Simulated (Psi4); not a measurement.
# U-wB97M-V/def2-SVPD run of GaH2O2 (SMILES [OH][Ga][OH])

Aim: the vertical ionisation energy of GaH2O2 at U-wB97M-V/def2-SVPD, from 2 runs. 

The results are computed with Psi4 1.11.

1 further run of the same task is left out (set aside as unsound or not needed).

### 1 Starting point

GaH2O2: 5 atoms, total charge 0, spin state doublet. SMILES: `[OH][Ga][OH]`. The coordinates come from a PBE0-D4/def2-TZVP relaxation. This is one conformer, not always the lowest.

Bond lengths: O1–Ga2 1.804 Å, Ga2–O3 1.795 Å, O1–H4 0.960 Å, O3–H5 0.963 Å. Angles: O1–Ga2–O3 114.9°, Ga2–O1–H4 114.9°, Ga2–O3–H5 111.1°.

### 2 A single-point energy at U-wB97M-V/def2-SVPD

File gah2o2.xyz:

```xyz
5
GaH2O2
O     -0.370600     0.021600    -1.274400
Ga    -0.311700    -0.753800     0.353600
O      0.618200     0.154900     1.591100
H     -0.867400    -0.464600    -1.936500
H      0.981500     0.968200     1.224700
```

File job.py:

```python
import psi4

psi4.set_memory(2200000000)
psi4.set_num_threads(1)
psi4.set_output_file('run.log', False)

with open('gah2o2.xyz') as f:
    atoms = ''.join(f.readlines()[2:])
mol = psi4.geometry('0 2\n' + atoms + 'symmetry c1\nno_reorient\nno_com')

psi4.set_options({
    'basis': 'def2-SVPD',
    'reference': 'uks',
    'puream': True,
    'e_convergence': 1e-09,
    'd_convergence': 1e-08,
    'scf_type': 'pk',
    'dft_radial_points': 99,
    'dft_spherical_points': 590,
    'maxiter': 100,
})

e_tot = psi4.energy("wb97m-v")
print(f'total energy {e_tot:.8f} hartree = {e_tot * 27.211386:.5f} eV')
```

Launch:

```sh
$ python job.py
```

run.log:

```text
[...]
  Running in c1 symmetry.
[...]
  Nuclear repulsion =  182.431292115847441
[...]
  Multiplicity = 2
[...]
  Nalpha       = 25
  Nbeta        = 24
[...]
    Number of basis functions: 100
[...]
   @UKS iter   1: -2074.45854540271193   -2.57178e+00   2.47727e-02 ADIIS/DIIS
[...]
   @UKS iter  15: -2076.03332691460537   -1.45519e-11   6.34355e-09 DIIS
[...]
   @S^2 Observed:                7.528987798E-01
[...]
    Orbital Energies [Eh]
    ---------------------
    Alpha Occupied:
       1A   -373.125243     2A    -46.198271     3A    -40.853110
       4A    -40.851371     5A    -40.849643     6A    -19.354443
       7A    -19.344558     8A     -5.692743     9A     -3.947385
      10A     -3.942508    11A     -3.938638    12A     -1.108101
      13A     -1.098634    14A     -0.971079    15A     -0.970373
      16A     -0.968824    17A     -0.962749    18A     -0.957466
      19A     -0.621701    20A     -0.586011    21A     -0.494897
      22A     -0.453106    23A     -0.445991    24A     -0.419557
      25A     -0.325303
    Alpha Virtual:
[...]
  @UKS Final Energy: -2076.03332691460537
   => Energetics <=
    Nuclear Repulsion Energy =            182.4312921158474410
    One-Electron Energy =               -3255.4541028559965525
    Two-Electron Energy =                1069.4842801169618269
    DFT Exchange-Correlation Energy =     -72.6988681124455098
    Empirical Dispersion Energy =           0.0000000000000000
    VV10 Nonlocal Energy =                  0.2040718210273070
    Total Energy =                      -2076.0333269146053681
[...]
 Multipole Moments:
 ------------------------------------------------------------------------------------
     Multipole            Electronic (a.u.)      Nuclear  (a.u.)        Total (a.u.)
 ------------------------------------------------------------------------------------
 L = 1.  Multiply by 2.5417464519 to convert [e a0] to [Debye]
 Dipole X            :         13.8885860          -14.3010694           -0.4124834
 Dipole Y            :         40.0941646          -40.5387828           -0.4446182
 Dipole Z            :        -24.6284309           24.1571250           -0.4713060
 Magnitude           :                                                    0.7680867
[...]
```

On the terminal:

```text
total energy -2076.03332691 hartree = -56491.74421 eV
```

It took 2.1 min on 1 thread of Intel Xeon Platinum 8375C at 2.90GHz (Ice Lake), shared host; peak memory 1.1 GiB.

### 3 The singlet cation

File calc.in:

```
memory 2200 mb

molecule molecule1 {
  1 1
  O     -0.370600     0.021600    -1.274400
  Ga    -0.311700    -0.753800     0.353600
  O      0.618200     0.154900     1.591100
  H     -0.867400    -0.464600    -1.936500
  H      0.981500     0.968200     1.224700
  symmetry c1
  no_reorient
  no_com
}

set {
  reference            rks
  puream               true
  e_convergence        1e-09
  d_convergence        1e-08
  scf_type             pk
  dft_radial_points    99
  dft_spherical_points 590
}

energy("wb97m-v/def2-SVPD")
print_variables()
```

Launch:

```sh
$ psi4 calc.in calc.out -n 1
```

calc.out:

```text
[...]
  Running in c1 symmetry.
[...]
  Nuclear repulsion =  182.431292115847441
[...]
  Multiplicity = 1
[...]
  Nalpha       = 24
  Nbeta        = 24
[...]
    Number of basis functions: 100
[...]
   @RKS iter   1: -2074.29868003504180   -2.41191e+00   2.41251e-02 ADIIS/DIIS
[...]
   @RKS iter  14: -2075.69744579412873   -3.18323e-12   2.15486e-09 DIIS
[...]
    Orbital Energies [Eh]
    ---------------------
    Doubly Occupied:
       1A   -373.443878     2A    -46.514281     3A    -41.169341
       4A    -41.168509     5A    -41.164740     6A    -19.619763
       7A    -19.588993     8A     -6.009338     9A     -4.262412
      10A     -4.261935    11A     -4.252817    12A     -1.362736
      13A     -1.345695    14A     -1.286994    15A     -1.286412
      16A     -1.280449    17A     -1.266804    18A     -1.257709
      19A     -0.863894    20A     -0.821616    21A     -0.727601
      22A     -0.687965    23A     -0.678818    24A     -0.653713
[...]
  @RKS Final Energy: -2075.69744579412873
   => Energetics <=
    Nuclear Repulsion Energy =            182.4312921158474410
    One-Electron Energy =               -3241.4212443560772954
    Two-Electron Energy =                1055.6431705881850576
    DFT Exchange-Correlation Energy =     -72.5523734422408921
    Empirical Dispersion Energy =           0.0000000000000000
    VV10 Nonlocal Energy =                  0.2017093001567994
    Total Energy =                      -2075.6974457941287255
[...]
 Multipole Moments:
 ------------------------------------------------------------------------------------
     Multipole            Electronic (a.u.)      Nuclear  (a.u.)        Total (a.u.)
 ------------------------------------------------------------------------------------
 L = 1.  Multiply by 2.5417464519 to convert [e a0] to [Debye]
 Dipole X            :         13.1870954          -14.3010694           -1.1139740
 Dipole Y            :         38.5586557          -40.5387828           -1.9801271
 Dipole Z            :        -24.1083561           24.1571250            0.0487688
 Magnitude           :                                                    2.2724920
[...]
```

Run time: 98 s. Hardware: 1 thread of Intel Xeon Platinum 8375C at 2.90GHz (Ice Lake), shared host; peak memory 1.1 GiB.

### 4 Results

At U-wB97M-V/def2-SVPD:

| quantity | value |
| --- | --- |
| doublet GaH2O2: total energy | -2076.03333 Eh |
| doublet GaH2O2: dipole moment | 1.95 D |
| doublet GaH2O2: HOMO energy (highest over α and β) | -8.85 eV |
| doublet GaH2O2: LUMO energy (lowest over α and β) | -1.76 eV |
| doublet GaH2O2: ⟨S²⟩ | 0.753 |
| singlet cation: total energy | -2075.69745 Eh |
| singlet cation: HOMO energy | -17.79 eV |
| singlet cation: LUMO energy | -9.44 eV |
| singlet cation: HOMO–LUMO gap | 8.35 eV |
| vertical ionisation energy (to the singlet cation) | 9.140 eV |

Removing an electron at fixed nuclei costs 9.14 eV (882 kJ/mol). Only the singlet of the ionised species was computed; a triplet could lie lower.
